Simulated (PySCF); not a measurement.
# CH₁₀BNSi: core binding energies at several levels of theory, part 2 of 3

PySCF 2.14.0. Atoms count from 0.

## (6) Core holes by ΔSCF: PBE, X2C

Job settings and geometry (Å):

```
{"job": {"kind": "xps", "xc": "PBE"}, "charge": 0, "multiplicity": 1}
C     -1.750350     0.205919    -0.228396
N     -0.942403    -0.344500     0.867871
B      0.522146     0.324191     1.069235
Si     1.703759    -0.044687    -0.534971
H     -1.848155     1.288237    -0.078197
H     -2.745342    -0.260109    -0.272387
H     -1.222020     0.041467    -1.176386
H     -1.444398    -0.243491     1.752103
H     -0.815922    -1.350581     0.735752
H      0.993668    -0.212925     2.063471
H      0.332678     1.520857     1.245511
H      1.668398    -1.500141    -0.952004
H      1.356731     0.697698    -1.802166
H      3.146712     0.266880    -0.266192
```

Level: delta-SCF UKS PBE, pcX-2 on the ionised atom, pcseg-1 elsewhere, spin-free X2C.

Log:

```text
ground state, core basis on atom 0 (C), 141 functions
  cycle   1  E = -413.39100353  |g| = 4.40e-01
  cycle   2  E = -413.35403663  |g| = 5.50e-01
  cycle   3  E = -413.45773983  |g| = 6.55e-02
  cycle   4  E = -413.45925749  |g| = 2.16e-02
  cycle   5  E = -413.45935369  |g| = 1.08e-02
  cycle   6  E = -413.45937694  |g| = 1.12e-03
  cycle   7  E = -413.45937741  |g| = 3.13e-04
  E(ground) = -413.45910920 Eh
hole in C 1s of atom 0
  cycle   1  E = -402.18835652  |g| = 1.52e+00
  cycle   2  E = -396.10889327  |g| = 3.45e+00
  cycle   3  E = -402.51669996  |g| = 5.97e-01
  cycle   4  E = -402.60534922  |g| = 5.39e-01
  cycle   5  E = -402.72666616  |g| = 1.17e-01
  cycle   6  E = -402.73420948  |g| = 3.34e-02
  cycle   7  E = -402.73487359  |g| = 1.11e-02
  cycle   8  E = -402.73496585  |g| = 2.55e-03
  cycle   9  E = -402.73497146  |g| = 6.02e-04
  cycle  10  E = -402.73497011  |g| = 1.82e-04
  E(ion) = -402.73479708 Eh   <S^2> = 0.7615   hole on atom = 1.000   binding energy = 291.823 eV
ground state, core basis on atom 1 (N), 141 functions
  cycle   1  E = -413.46942989  |g| = 9.15e-02
  cycle   2  E = -413.46921607  |g| = 3.93e-02
  cycle   3  E = -413.46900121  |g| = 5.13e-02
  cycle   4  E = -413.46952123  |g| = 9.47e-04
  cycle   5  E = -413.46952094  |g| = 3.30e-04
  E(ground) = -413.46942575 Eh
hole in N 1s of atom 1
  cycle   1  E = -397.82481460  |g| = 1.88e+00
  cycle   2  E = -391.39824086  |g| = 3.39e+00
  cycle   3  E = -398.14724434  |g| = 6.51e-01
  cycle   4  E = -398.46444951  |g| = 2.50e-01
  cycle   5  E = -398.50499262  |g| = 1.02e-01
  cycle   6  E = -398.51145026  |g| = 2.68e-02
  cycle   7  E = -398.51188432  |g| = 7.11e-03
  cycle   8  E = -398.51192153  |g| = 9.69e-04
  cycle   9  E = -398.51192321  |g| = 2.83e-04
  E(ion) = -398.51186144 Eh   <S^2> = 0.7593   hole on atom = 1.000   binding energy = 407.016 eV
ground state, core basis on atom 2 (B), 141 functions
  cycle   1  E = -413.45264084  |g| = 5.96e-02
  cycle   2  E = -413.45242643  |g| = 4.00e-02
  cycle   3  E = -413.45254879  |g| = 3.17e-02
  cycle   4  E = -413.45275652  |g| = 3.19e-03
  cycle   5  E = -413.45275866  |g| = 5.11e-04
  cycle   6  E = -413.45275962  |g| = 8.72e-05
  E(ground) = -413.45265544 Eh
hole in B 1s of atom 2
  cycle   1  E = -405.91896240  |g| = 1.19e+00
  cycle   2  E = -404.87701221  |g| = 1.77e+00
  cycle   3  E = -406.31455270  |g| = 2.68e-01
  cycle   4  E = -406.35379136  |g| = 8.34e-02
  cycle   5  E = -406.35754481  |g| = 2.72e-02
  cycle   6  E = -406.35790605  |g| = 5.01e-03
  cycle   7  E = -406.35791856  |g| = 1.49e-03
  cycle   8  E = -406.35792041  |g| = 8.03e-04
  cycle   9  E = -406.35791918  |g| = 2.40e-04
  E(ion) = -406.35781085 Eh   <S^2> = 0.7626   hole on atom = 1.000   binding energy = 193.061 eV
ground state, core basis on atom 3 (Si), 152 functions
  cycle   1  E = -413.52263575  |g| = 2.66e-01
  cycle   2  E = -413.52267725  |g| = 3.62e-02
  cycle   3  E = -413.52266310  |g| = 2.75e-02
  cycle   4  E = -413.52279180  |g| = 5.73e-03
  cycle   5  E = -413.52280330  |g| = 8.06e-04
  cycle   6  E = -413.52280342  |g| = 1.48e-04
  E(ground) = -413.52327361 Eh
hole in Si 1s of atom 3
  cycle   1  E = -344.75073809  |g| = 4.42e+00
  cycle   2  E = -344.83101414  |g| = 2.26e+00
  cycle   3  E = -345.53048669  |g| = 7.17e-01
  cycle   4  E = -345.79276256  |g| = 2.74e-01
  cycle   5  E = -345.83793055  |g| = 7.83e-02
  cycle   6  E = -345.84016105  |g| = 2.80e-02
  cycle   7  E = -345.84048434  |g| = 4.42e-03
  cycle   8  E = -345.84049572  |g| = 8.43e-04
  cycle   9  E = -345.84049711  |g| = 4.13e-04
  E(ion) = -345.84100027 Eh   <S^2> = 0.7515   hole on atom = 1.000   binding energy = 1841.728 eV
hole in Si 2p of atom 3
  cycle   1  E = -409.33766401  |g| = 1.23e+00
  cycle   2  E = -409.19670451  |g| = 1.15e+00
  cycle   3  E = -409.64440327  |g| = 1.91e-01
  cycle   4  E = -409.66709396  |g| = 7.96e-02
  cycle   5  E = -409.66984558  |g| = 4.20e-02
  cycle   6  E = -409.67062594  |g| = 4.38e-03
  cycle   7  E = -409.67063486  |g| = 1.09e-03
  cycle   8  E = -409.67063648  |g| = 4.42e-04
  E(ion) = -409.67111599 Eh   <S^2> = 0.7517   hole on atom = 1.002   binding energy = 104.823 eV
  2p3/2 = 104.659 eV   2p1/2 = 105.285 eV
```

Wall time 29 s (1 thread of Intel Xeon Platinum 8259CL at 2.50GHz, shared host); peak memory 0.53 GiB.

Binding energies by hole, beside the orbital energy of the ground state; the difference holds orbital relaxation and, for a density functional, its self-interaction error:

```
       hole  stands for                       environment  ΔSCF (eV; 2p as the shell's mean)  −ε (eV)   ⟨S²⟩
  C1s on C0          C0         methyl carbon bonded to N                             291.82    270.8  0.762
  N1s on N1          N1  donor nitrogen of a Lewis adduct                             407.02    383.3  0.759
  B1s on B2          B2        boron bonded to N, Si, 2 H                             193.06    175.6  0.763
Si1s on Si3         Si3          silicon bonded to B, 3 H                            1841.73   1782.1  0.751
Si2p on Si3         Si3          silicon bonded to B, 3 H                             104.87     92.7  0.752
```

With the spin-orbit splitting: Si3 2p3/2 104.66, 2p1/2 105.28 eV. The table gives each 2p level as the mean over the whole 2p shell (two parts 2p3/2, one part 2p1/2), which differs a little from the single hole in the log.

## (7) X-ray photoelectron lines: HF, X2C

Same as in step 6 but for these lines:

```diff
@@ -1,2 +1,2 @@
-{"job": {"kind": "xps", "xc": "PBE"}, "charge": 0, "multiplicity": 1}
+{"job": {"kind": "xps", "xc": "HF"}, "charge": 0, "multiplicity": 1}
 C     -1.750350     0.205919    -0.228396
```

Level: delta-SCF UKS HF, pcX-2 on the ionised atom, pcseg-1 elsewhere, spin-free X2C.

Log:

```text
ground state, core basis on atom 0 (C), 141 functions
  cycle   1  E = -412.23316529  |g| = 4.39e-01
  cycle   2  E = -412.29612132  |g| = 1.92e-01
  cycle   3  E = -412.30475893  |g| = 5.57e-02
  cycle   4  E = -412.30586937  |g| = 1.00e-02
  cycle   5  E = -412.30591040  |g| = 2.94e-03
  cycle   6  E = -412.30591550  |g| = 8.12e-04
  cycle   7  E = -412.30591597  |g| = 1.98e-04
  E(ground) = -412.30591597 Eh
hole in C 1s of atom 0
  cycle   1  E = -401.00337865  |g| = 1.49e+00
  cycle   2  E = -401.36424707  |g| = 7.38e-01
  cycle   3  E = -401.54028582  |g| = 1.05e-01
  cycle   4  E = -401.54494203  |g| = 2.44e-02
  cycle   5  E = -401.54551270  |g| = 1.60e-02
  cycle   6  E = -401.54594883  |g| = 9.06e-03
  cycle   7  E = -401.54617050  |g| = 2.67e-03
  cycle   8  E = -401.54618717  |g| = 8.19e-04
  cycle   9  E = -401.54618833  |g| = 3.96e-04
  E(ion) = -401.54618833 Eh   <S^2> = 0.7885   hole on atom = 1.000   binding energy = 292.787 eV
ground state, core basis on atom 1 (N), 141 functions
  cycle   1  E = -412.31824259  |g| = 2.95e-02
  cycle   2  E = -412.31831259  |g| = 4.61e-03
  cycle   3  E = -412.31831637  |g| = 2.42e-03
  cycle   4  E = -412.31831751  |g| = 2.34e-04
  E(ground) = -412.31831751 Eh
hole in N 1s of atom 1
  cycle   1  E = -396.65431697  |g| = 1.84e+00
  cycle   2  E = -397.06142676  |g| = 1.02e+00
  cycle   3  E = -397.33685259  |g| = 1.16e-01
  cycle   4  E = -397.34166059  |g| = 2.27e-02
  cycle   5  E = -397.34223727  |g| = 1.26e-02
  cycle   6  E = -397.34251085  |g| = 5.16e-03
  cycle   7  E = -397.34256029  |g| = 1.48e-03
  cycle   8  E = -397.34256370  |g| = 3.77e-04
  E(ion) = -397.34256370 Eh   <S^2> = 0.7792   hole on atom = 1.000   binding energy = 407.511 eV
ground state, core basis on atom 2 (B), 141 functions
  cycle   1  E = -412.29971525  |g| = 2.88e-02
  cycle   2  E = -412.29982591  |g| = 1.02e-02
  cycle   3  E = -412.29984591  |g| = 3.02e-03
  cycle   4  E = -412.29984818  |g| = 3.64e-04
  E(ground) = -412.29984818 Eh
hole in B 1s of atom 2
  cycle   1  E = -404.75635766  |g| = 1.16e+00
  cycle   2  E = -405.07281355  |g| = 5.03e-01
  cycle   3  E = -405.18173468  |g| = 8.58e-02
  cycle   4  E = -405.18565805  |g| = 1.89e-02
  cycle   5  E = -405.18608495  |g| = 1.26e-02
  cycle   6  E = -405.18639547  |g| = 7.65e-03
  cycle   7  E = -405.18658597  |g| = 2.62e-03
  cycle   8  E = -405.18660619  |g| = 8.77e-04
  cycle   9  E = -405.18660763  |g| = 4.05e-04
  E(ion) = -405.18660763 Eh   <S^2> = 0.7878   hole on atom = 1.000   binding energy = 193.561 eV
ground state, core basis on atom 3 (Si), 152 functions
  cycle   1  E = -412.37106533  |g| = 7.13e-02
  cycle   2  E = -412.37121124  |g| = 5.62e-03
  cycle   3  E = -412.37121758  |g| = 1.27e-03
  cycle   4  E = -412.37121820  |g| = 4.90e-04
  E(ground) = -412.37121820 Eh
hole in Si 1s of atom 3
  cycle   1  E = -343.48522322  |g| = 4.32e+00
  cycle   2  E = -344.44221599  |g| = 1.01e+00
  cycle   3  E = -344.53811635  |g| = 7.49e-02
  cycle   4  E = -344.53947603  |g| = 1.18e-02
  cycle   5  E = -344.53957177  |g| = 4.56e-03
  cycle   6  E = -344.53959995  |g| = 2.54e-03
  cycle   7  E = -344.53961221  |g| = 1.51e-03
  cycle   8  E = -344.53961970  |g| = 6.35e-04
  cycle   9  E = -344.53962113  |g| = 1.92e-04
  E(ion) = -344.53962113 Eh   <S^2> = 0.7551   hole on atom = 1.000   binding energy = 1845.792 eV
hole in Si 2p of atom 3
  cycle   1  E = -408.19612353  |g| = 1.20e+00
  cycle   2  E = -408.49121254  |g| = 3.92e-01
  cycle   3  E = -408.51747063  |g| = 2.60e-02
  cycle   4  E = -408.51790835  |g| = 9.02e-03
  cycle   5  E = -408.51800976  |g| = 4.73e-03
  cycle   6  E = -408.51805331  |g| = 2.55e-03
  cycle   7  E = -408.51806793  |g| = 1.30e-03
  cycle   8  E = -408.51807306  |g| = 5.08e-04
  cycle   9  E = -408.51807381  |g| = 1.75e-04
  E(ion) = -408.51807381 Eh   <S^2> = 0.7601   hole on atom = 1.002   binding energy = 104.849 eV
  2p3/2 = 104.666 eV   2p1/2 = 105.261 eV
```

It took 17 s on 1 thread of Intel Xeon Platinum 8259CL at 2.50GHz, shared host; peak memory 0.52 GiB.

Binding energies by hole, beside the orbital energy of the ground state; the difference holds orbital relaxation and, for a density functional, its self-interaction error:

```
       hole  stands for                       environment  ΔSCF (eV; 2p as the shell's mean)  −ε (eV)   ⟨S²⟩
  C1s on C0          C0         methyl carbon bonded to N                             292.79    307.6  0.788
  N1s on N1          N1  donor nitrogen of a Lewis adduct                             407.51    426.2  0.779
  B1s on B2          B2        boron bonded to N, Si, 2 H                             193.56    205.3  0.788
Si1s on Si3         Si3          silicon bonded to B, 3 H                            1845.79   1874.5  0.755
Si2p on Si3         Si3          silicon bonded to B, 3 H                             104.86    113.6  0.760
```

With the spin-orbit splitting: Si3 2p3/2 104.67, 2p1/2 105.26 eV. The table gives each 2p level as the mean over the whole 2p shell (two parts 2p3/2, one part 2p1/2), which differs a little from the single hole in the log.

## (8) X-ray photoelectron lines: SCAN, X2C

Same as in step 7 but for these lines:

```diff
@@ -1,2 +1,2 @@
-{"job": {"kind": "xps", "xc": "HF"}, "charge": 0, "multiplicity": 1}
+{"job": {"kind": "xps", "basis": "pcX-1"}, "charge": 0, "multiplicity": 1}
 C     -1.750350     0.205919    -0.228396
```

Method: delta-SCF UKS SCAN, pcX-1 on the ionised atom, pcseg-1 elsewhere, spin-free X2C.

Log:

```text
ground state, core basis on atom 0 (C), 120 functions
  cycle   1  E = -413.65277598  |g| = 3.75e-01
  cycle   2  E = -413.65138473  |g| = 3.89e-01
  cycle   3  E = -413.70182705  |g| = 5.30e-02
  cycle   4  E = -413.70276827  |g| = 1.78e-02
  cycle   5  E = -413.70283871  |g| = 8.26e-03
  cycle   6  E = -413.70285524  |g| = 9.44e-04
  cycle   7  E = -413.70285374  |g| = 2.89e-04
  E(ground) = -413.73938030 Eh
hole in C 1s of atom 0
  cycle   1  E = -402.39589428  |g| = 1.50e+00
  cycle   2  E = -399.69914708  |g| = 2.51e+00
  cycle   3  E = -402.71249501  |g| = 6.58e-01
  cycle   4  E = -402.89123256  |g| = 3.53e-01
  cycle   5  E = -402.93935633  |g| = 1.14e-01
  cycle   6  E = -402.94419719  |g| = 2.94e-02
  cycle   7  E = -402.94477781  |g| = 7.10e-03
  cycle   8  E = -402.94481548  |g| = 2.43e-03
  cycle   9  E = -402.94482071  |g| = 1.16e-03
  cycle  10  E = -402.94482185  |g| = 4.03e-04
  E(ion) = -402.98089447 Eh   <S^2> = 0.7700   hole on atom = 1.000   binding energy = 292.753 eV
ground state, core basis on atom 1 (N), 120 functions
  cycle   1  E = -413.70362778  |g| = 5.35e-02
  cycle   2  E = -413.70308241  |g| = 7.23e-02
  cycle   3  E = -413.70419546  |g| = 6.28e-03
  cycle   4  E = -413.70420026  |g| = 4.52e-03
  cycle   5  E = -413.70420382  |g| = 2.94e-04
  E(ground) = -413.73913080 Eh
hole in N 1s of atom 1
  cycle   1  E = -398.02450899  |g| = 1.86e+00
  cycle   2  E = -392.82397661  |g| = 3.14e+00
  cycle   3  E = -398.43631535  |g| = 5.76e-01
  cycle   4  E = -398.68336894  |g| = 1.99e-01
  cycle   5  E = -398.70928717  |g| = 7.35e-02
  cycle   6  E = -398.71262935  |g| = 2.02e-02
  cycle   7  E = -398.71288693  |g| = 5.31e-03
  cycle   8  E = -398.71290937  |g| = 1.36e-03
  cycle   9  E = -398.71291167  |g| = 3.97e-04
  E(ion) = -398.74745980 Eh   <S^2> = 0.7654   hole on atom = 1.000   binding energy = 407.944 eV
ground state, core basis on atom 2 (B), 120 functions
  cycle   1  E = -413.70222570  |g| = 4.02e-02
  cycle   2  E = -413.70181412  |g| = 5.53e-02
  cycle   3  E = -413.70250548  |g| = 5.16e-03
  cycle   4  E = -413.70251115  |g| = 1.09e-03
  cycle   5  E = -413.70251084  |g| = 3.55e-04
  E(ground) = -413.74092524 Eh
hole in B 1s of atom 2
  cycle   1  E = -406.15452897  |g| = 1.17e+00
  cycle   2  E = -405.51022007  |g| = 1.49e+00
  cycle   3  E = -406.54292687  |g| = 2.52e-01
  cycle   4  E = -406.57804464  |g| = 7.70e-02
  cycle   5  E = -406.58046047  |g| = 3.28e-02
  cycle   6  E = -406.58092650  |g| = 9.63e-03
  cycle   7  E = -406.58097549  |g| = 4.67e-03
  cycle   8  E = -406.58098885  |g| = 1.68e-03
  cycle   9  E = -406.58099162  |g| = 7.74e-04
  cycle  10  E = -406.58099218  |g| = 2.21e-04
  E(ion) = -406.62061140 Eh   <S^2> = 0.7719   hole on atom = 1.000   binding energy = 193.754 eV
ground state, core basis on atom 3 (Si), 132 functions
  cycle   1  E = -413.80010426  |g| = 1.80e-01
  cycle   2  E = -413.80020358  |g| = 2.73e-02
  cycle   3  E = -413.80022049  |g| = 1.15e-02
  cycle   4  E = -413.80023015  |g| = 3.18e-03
  cycle   5  E = -413.80023289  |g| = 2.77e-04
  E(ground) = -413.79550993 Eh
hole in Si 1s of atom 3
  cycle   1  E = -344.92729282  |g| = 4.35e+00
  cycle   2  E = -345.26340983  |g| = 1.99e+00
  cycle   3  E = -345.81429816  |g| = 5.39e-01
  cycle   4  E = -345.96732973  |g| = 1.72e-01
  cycle   5  E = -345.98627154  |g| = 4.37e-02
  cycle   6  E = -345.98678259  |g| = 2.58e-02
  cycle   7  E = -345.98706806  |g| = 4.09e-03
  cycle   8  E = -345.98707727  |g| = 1.47e-03
  cycle   9  E = -345.98707788  |g| = 2.76e-04
  E(ion) = -345.99094508 Eh   <S^2> = 0.7523   hole on atom = 1.000   binding energy = 1845.056 eV
hole in Si 2p of atom 3
  cycle   1  E = -409.58405397  |g| = 1.23e+00
  cycle   2  E = -409.57411209  |g| = 9.74e-01
  cycle   3  E = -409.89332555  |g| = 1.44e-01
  cycle   4  E = -409.90617384  |g| = 5.60e-02
  cycle   5  E = -409.90770412  |g| = 2.50e-02
  cycle   6  E = -409.90797500  |g| = 4.68e-03
  cycle   7  E = -409.90798454  |g| = 1.36e-03
  cycle   8  E = -409.90798644  |g| = 2.27e-04
  E(ion) = -409.91535411 Eh   <S^2> = 0.7520   hole on atom = 1.002   binding energy = 105.584 eV
  2p3/2 = 105.412 eV   2p1/2 = 106.033 eV
```

It took 33 s on 1 thread of Intel Xeon Platinum 8259CL at 2.50GHz, shared host; peak memory 0.52 GiB.

The holes in one table. −ε is the ground-state orbital energy:

```
       hole  stands for                       environment  ΔSCF (eV; 2p as the shell's mean)  −ε (eV)   ⟨S²⟩
  C1s on C0          C0         methyl carbon bonded to N                             292.75    275.3  0.770
  N1s on N1          N1  donor nitrogen of a Lewis adduct                             407.94    388.5  0.765
  B1s on B2          B2        boron bonded to N, Si, 2 H                             193.75    178.4  0.772
Si1s on Si3         Si3          silicon bonded to B, 3 H                            1845.06   1791.9  0.752
Si2p on Si3         Si3          silicon bonded to B, 3 H                             105.62     94.8  0.752
```

With the spin-orbit splitting: Si3 2p3/2 105.41, 2p1/2 106.03 eV. The table gives each 2p level as the mean over the whole 2p shell (two parts 2p3/2, one part 2p1/2), which differs a little from the single hole in the log.

## (9) Core holes by ΔSCF: SCAN, X2C

Same as in step 8 but for these lines:

```diff
@@ -1,2 +1,2 @@
-{"job": {"kind": "xps", "basis": "pcX-1"}, "charge": 0, "multiplicity": 1}
+{"job": {"kind": "xps", "basis": "def2-TZVP"}, "charge": 0, "multiplicity": 1}
 C     -1.750350     0.205919    -0.228396
```

Method: delta-SCF UKS SCAN, def2-TZVP on the ionised atom, pcseg-1 elsewhere, spin-free X2C.

Log:

```text
ground state, core basis on atom 0 (C), 127 functions
  cycle   1  E = -413.67088896  |g| = 3.81e-01
  cycle   2  E = -413.66797272  |g| = 4.03e-01
  cycle   3  E = -413.72140915  |g| = 5.32e-02
  cycle   4  E = -413.72235006  |g| = 1.89e-02
  cycle   5  E = -413.72243061  |g| = 8.08e-03
  cycle   6  E = -413.72244519  |g| = 9.65e-04
  cycle   7  E = -413.72244610  |g| = 3.09e-04
  E(ground) = -413.75943663 Eh
hole in C 1s of atom 0
  cycle   1  E = -402.41503681  |g| = 1.46e+00
  cycle   2  E = -399.64844822  |g| = 2.41e+00
  cycle   3  E = -402.70071099  |g| = 6.74e-01
  cycle   4  E = -402.89631225  |g| = 3.55e-01
  cycle   5  E = -402.94576859  |g| = 1.15e-01
  cycle   6  E = -402.95068252  |g| = 3.27e-02
  cycle   7  E = -402.95140349  |g| = 7.12e-03
  cycle   8  E = -402.95144111  |g| = 2.70e-03
  cycle   9  E = -402.95144818  |g| = 1.21e-03
  cycle  10  E = -402.95145108  |g| = 4.53e-04
  E(ion) = -402.98758076 Eh   <S^2> = 0.7689   hole on atom = 1.000   binding energy = 293.117 eV
ground state, core basis on atom 1 (N), 127 functions
  cycle   1  E = -413.73273289  |g| = 2.10e-02
  cycle   2  E = -413.73268922  |g| = 2.36e-02
  cycle   3  E = -413.73283001  |g| = 2.40e-03
  cycle   4  E = -413.73283084  |g| = 1.33e-03
  cycle   5  E = -413.73283133  |g| = 3.64e-04
  E(ground) = -413.76826208 Eh
hole in N 1s of atom 1
  cycle   1  E = -398.05314431  |g| = 1.80e+00
  cycle   2  E = -392.73000663  |g| = 3.00e+00
  cycle   3  E = -398.41561190  |g| = 6.11e-01
  cycle   4  E = -398.70027546  |g| = 1.94e-01
  cycle   5  E = -398.72327809  |g| = 7.50e-02
  cycle   6  E = -398.72676944  |g| = 1.99e-02
  cycle   7  E = -398.72701678  |g| = 5.25e-03
  cycle   8  E = -398.72703763  |g| = 1.32e-03
  cycle   9  E = -398.72703980  |g| = 4.33e-04
  E(ion) = -398.76168717 Eh   <S^2> = 0.7645   hole on atom = 1.000   binding energy = 408.350 eV
ground state, core basis on atom 2 (B), 127 functions
  cycle   1  E = -413.71494854  |g| = 3.06e-02
  cycle   2  E = -413.71485165  |g| = 3.04e-02
  cycle   3  E = -413.71512078  |g| = 5.80e-03
  cycle   4  E = -413.71513256  |g| = 1.69e-03
  cycle   5  E = -413.71513181  |g| = 3.61e-04
  E(ground) = -413.75333687 Eh
hole in B 1s of atom 2
  cycle   1  E = -406.16345231  |g| = 1.15e+00
  cycle   2  E = -405.56528504  |g| = 1.37e+00
  cycle   3  E = -406.52615318  |g| = 2.90e-01
  cycle   4  E = -406.57663829  |g| = 6.70e-02
  cycle   5  E = -406.57835884  |g| = 3.42e-02
  cycle   6  E = -406.57890241  |g| = 7.67e-03
  cycle   7  E = -406.57893970  |g| = 3.99e-03
  cycle   8  E = -406.57895261  |g| = 1.63e-03
  cycle   9  E = -406.57895722  |g| = 8.03e-04
  cycle  10  E = -406.57895786  |g| = 2.23e-04
  E(ion) = -406.61898048 Eh   <S^2> = 0.7692   hole on atom = 1.000   binding energy = 194.136 eV
ground state, core basis on atom 3 (Si), 129 functions
  cycle   1  E = -413.74455106  |g| = 3.87e-02
  cycle   2  E = -413.74457220  |g| = 2.53e-02
  cycle   3  E = -413.74465516  |g| = 6.35e-03
  cycle   4  E = -413.74466606  |g| = 1.08e-03
  cycle   5  E = -413.74466645  |g| = 4.38e-04
  E(ground) = -413.74065634 Eh
hole in Si 1s of atom 3
  cycle   1  E = -344.85133370  |g| = 2.95e+00
  cycle   2  E = -345.12340651  |g| = 1.57e+00
  cycle   3  E = -345.65777282  |g| = 4.30e-01
  cycle   4  E = -345.78312381  |g| = 1.11e-01
  cycle   5  E = -345.79055121  |g| = 4.29e-02
  cycle   6  E = -345.79133884  |g| = 9.07e-03
  cycle   7  E = -345.79137298  |g| = 3.17e-03
  cycle   8  E = -345.79137862  |g| = 7.04e-04
  cycle   9  E = -345.79138009  |g| = 3.57e-04
  E(ion) = -345.79568691 Eh   <S^2> = 0.7522   hole on atom = 1.000   binding energy = 1848.877 eV
hole in Si 2p of atom 3
  cycle   1  E = -409.52614746  |g| = 1.18e+00
  cycle   2  E = -409.50150079  |g| = 9.00e-01
  cycle   3  E = -409.82423738  |g| = 1.73e-01
  cycle   4  E = -409.84460944  |g| = 5.18e-02
  cycle   5  E = -409.84570948  |g| = 2.80e-02
  cycle   6  E = -409.84606374  |g| = 4.14e-03
  cycle   7  E = -409.84607182  |g| = 1.34e-03
  cycle   8  E = -409.84607243  |g| = 3.34e-04
  E(ion) = -409.85526416 Eh   <S^2> = 0.7520   hole on atom = 1.003   binding energy = 105.727 eV
  2p3/2 = 105.559 eV   2p1/2 = 106.172 eV
```

It took 37 s on 1 thread of Intel Xeon Platinum 8259CL at 2.50GHz, shared host; peak memory 0.52 GiB.

The holes in one table. −ε is the ground-state orbital energy:

```
       hole  stands for                       environment  ΔSCF (eV; 2p as the shell's mean)  −ε (eV)   ⟨S²⟩
  C1s on C0          C0         methyl carbon bonded to N                             293.12    275.3  0.769
  N1s on N1          N1  donor nitrogen of a Lewis adduct                             408.35    388.5  0.764
  B1s on B2          B2        boron bonded to N, Si, 2 H                             194.14    178.5  0.769
Si1s on Si3         Si3          silicon bonded to B, 3 H                            1848.88   1792.9  0.752
Si2p on Si3         Si3          silicon bonded to B, 3 H                             105.76     94.9  0.752
```

With the spin-orbit splitting: Si3 2p3/2 105.56, 2p1/2 106.17 eV. The table gives each 2p level as the mean over the whole 2p shell (two parts 2p3/2, one part 2p1/2), which differs a little from the single hole in the log.

(Continued in part 3 of 3.)
